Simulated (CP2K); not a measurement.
**SbH3 (stibine) at GFN1-xTB**

Aim: the energy change on altering one bond length of SbH3 (stibine) at GFN1-xTB, from 2 runs. 

Program for the calculation: CP2K 2026.2.

## (1) The system as given

SbH3 has 4 atoms, charge 0, and is taken as a singlet. As SMILES, `[SbH3]`. Geometry: relaxed at PBE0-D4/def2-TZVP.

Bond lengths: Sb1–H2 1.707 Å, Sb1–H3 1.707 Å, Sb1–H4 1.707 Å. Angles: H2–Sb1–H3 91.4°, H2–Sb1–H4 91.4°, H3–Sb1–H4 91.4°.

## (2) A single-point energy at GFN1-xTB

run.inp reads:

```
&GLOBAL
   PROJECT run
   RUN_TYPE ENERGY
   PRINT_LEVEL MEDIUM
&END GLOBAL

&FORCE_EVAL
   METHOD QS
   &DFT
      &QS
         METHOD XTB
         EPS_DEFAULT 1.0E-10
         &XTB
            GFN_TYPE 1
            CHECK_ATOMIC_CHARGES F
         &END XTB
      &END QS
      &POISSON
         PERIODIC NONE
         POISSON_SOLVER ANALYTIC
      &END POISSON
      &SCF
         SCF_GUESS ATOMIC
         EPS_SCF 1.0E-06
         MAX_SCF 150
         ADDED_MOS 2
         &DIAGONALIZATION
            ALGORITHM STANDARD
         &END DIAGONALIZATION
         &MIXING
            METHOD BROYDEN_MIXING
            ALPHA 0.2
            NBUFFER 8
         &END MIXING
         &SMEAR ON
            METHOD FERMI_DIRAC
            ELECTRONIC_TEMPERATURE [K] 300
         &END SMEAR
      &END SCF
      &PRINT
         &MOMENTS
            PERIODIC F
            REFERENCE COM
            MAX_MOMENT 1
         &END MOMENTS
         &MO ON
            ENERGIES T
            OCCUPATION_NUMBERS T
            NDIGITS 6
            &EACH
               QS_SCF 0
            &END EACH
            ADD_LAST NUMERIC
         &END MO
         &HIRSHFELD OFF
         &END HIRSHFELD
      &END PRINT
   &END DFT
   &SUBSYS
      &CELL
         ABC 11.9 12.2 11.9
         PERIODIC NONE
      &END CELL
      &COORD
         Sb     0.456300    -0.309800    -0.464500
         H      0.843900     0.072200     1.153900
         H     -1.039100    -0.984400     0.008900
         H     -0.261000     1.221900    -0.698300
      &END COORD
      &TOPOLOGY
         &CENTER_COORDINATES
         &END CENTER_COORDINATES
      &END TOPOLOGY
   &END SUBSYS
&END FORCE_EVAL
```

Command:

```
$ OMP_NUM_THREADS=1 cp2k.psmp -i run.inp -o run.out
```

Log, cut to the lines that bear on the results:

```text
CP2K| version string:                                       CP2K version 2026.2
[...]
 GLOBAL| Method name                                                        CP2K
[...]
 GLOBAL| Run type                                                         ENERGY
[...]
                             - Atoms:                                          4
[...]
                             - Spherical basis functions:                     15
[...]
 Number of electrons:                                                          8
[...]
     1 NoMix/Diag. 0.20E+00    0.0     0.48734848        -4.0816390688 -4.08E+00
[...]
    10 Broy./Diag. 0.20E+00    0.0     0.00000050        -4.1238668698 -5.97E-06
  *** SCF run converged in    10 steps ***
[...]
  Fermi energy:                                                -0.24188662106324
[...]
 TB_DIPOLE| Moment [Debye]          0.67055222      -0.45519696      -0.68265566
 TB_DIPOLE| Derivative [a.u.]       0.00000000       0.00000000       0.00000000
[...]
 ENERGY| Total FORCE_EVAL ( QS ) energy [hartree]             -4.123866869753894
[...]
```

It took 0.34 s on 1 thread of Arm Neoverse V1, shared host.

## (3) The distorted shape, same level

calc.inp reads:

```
&GLOBAL
 PROJECT calc
 RUN_TYPE ENERGY
 PRINT_LEVEL MEDIUM
&END GLOBAL

&FORCE_EVAL
 METHOD Quickstep
 &DFT
  CHARGE 0
  MULTIPLICITY 1
  &QS
   METHOD XTB
   EPS_DEFAULT 1.0E-10
   &XTB
    GFN_TYPE 1
    CHECK_ATOMIC_CHARGES F
   &END XTB
  &END QS
  &POISSON
   PERIODIC NONE
   POISSON_SOLVER ANALYTIC
  &END POISSON
  &SCF
   SCF_GUESS ATOMIC
   EPS_SCF 1.0E-06
   MAX_SCF 150
   ADDED_MOS 2
   &DIAGONALIZATION
    ALGORITHM STANDARD
   &END DIAGONALIZATION
   &MIXING
    METHOD BROYDEN_MIXING
    ALPHA 0.2
    NBUFFER 8
   &END MIXING
   &SMEAR ON
    METHOD FERMI_DIRAC
    ELECTRONIC_TEMPERATURE [K] 300
   &END SMEAR
  &END SCF
  &PRINT
   &MOMENTS
    PERIODIC F
    REFERENCE COM
    MAX_MOMENT 1
   &END MOMENTS
   &MO ON
    ENERGIES T
    OCCUPATION_NUMBERS T
    NDIGITS 6
    &EACH
     QS_SCF 0
    &END EACH
    ADD_LAST NUMERIC
   &END MO
   &HIRSHFELD OFF
   &END HIRSHFELD
  &END PRINT
 &END DFT
 &SUBSYS
  &CELL
   ABC [angstrom] 12.6 12.5 11.9
   PERIODIC NONE
  &END CELL
  &COORD
   Sb     1.204011     0.027505    -0.701203
   H      1.591611     0.409505     0.917197
   H     -1.039100    -0.984400     0.008900
   H      0.486711     1.559205    -0.935003
  &END COORD
  &TOPOLOGY
   &CENTER_COORDINATES
   &END CENTER_COORDINATES
  &END TOPOLOGY
 &END SUBSYS
&END FORCE_EVAL
```

Command:

```
$ OMP_NUM_THREADS=1 cp2k.psmp -i calc.inp > calc.out 2>&1
```

Log, cut to the lines that bear on the results:

```text
CP2K| version string:                                       CP2K version 2026.2
[...]
 GLOBAL| Method name                                                        CP2K
[...]
 GLOBAL| Run type                                                         ENERGY
[...]
                             - Atoms:                                          4
[...]
                             - Spherical basis functions:                     15
[...]
 Number of electrons:                                                          8
[...]
     1 NoMix/Diag. 0.20E+00    0.0     1.52582932        -3.8930879373 -3.89E+00
[...]
    16 Broy./Diag. 0.20E+00    0.0     0.00000071        -4.0477747313 -1.02E-06
  *** SCF run converged in    16 steps ***
[...]
  Fermi energy:                                                -0.34047167593379
[...]
 TB_DIPOLE| Moment [Debye]          1.73201144       0.20703624      -0.90482692
 TB_DIPOLE| Derivative [a.u.]       0.00000000       0.00000000       0.00000000
[...]
 ENERGY| Total FORCE_EVAL ( QS ) energy [hartree]             -4.047774731319211
[...]
```

Run time: 0.34 s. Hardware: 1 thread of Arm Neoverse V1, shared host.

## (4) Results

At GFN1-xTB:

| quantity | value |
| --- | --- |
| first shape: total energy | -4.12387 Eh |
| first shape: dipole moment (from atomic charges alone) | 1.06 D |
| first shape: HOMO energy | -11.66 eV |
| first shape: LUMO energy | -5.65 eV |
| first shape: HOMO–LUMO gap | 6.01 eV |
| first shape: dispersion energy | -1.56 kJ/mol |
| distorted shape: total energy | -4.04777 Eh |
| distorted shape: dipole moment (from atomic charges alone) | 1.97 D |
| distorted shape: HOMO energy | -11.10 eV |
| distorted shape: LUMO energy | -8.35 eV |
| distorted shape: HOMO–LUMO gap | 2.75 eV |
| distorted shape: dispersion energy | -1.88 kJ/mol |
| energy change with the Sb1–H3 bond stretched from 1.707 to 2.561 Å | 2.071 eV |

**Reading.** One bond (distorted shape) is far stretched, which a spin-restricted single reference describes badly. With the Sb1–H3 bond stretched from 1.707 to 2.561 Å the energy rises by 2.07 eV (200 kJ/mol). The first shape isn't relaxed at this level, so the change isn't measured from a minimum. A restricted reference can't describe the breaking bond well at this length. The dipole (first shape) comes from point charges on the atoms alone, without atomic dipoles, so it is partial. The dipole (distorted shape) comes from point charges on the atoms alone, without atomic dipoles, so it is partial.
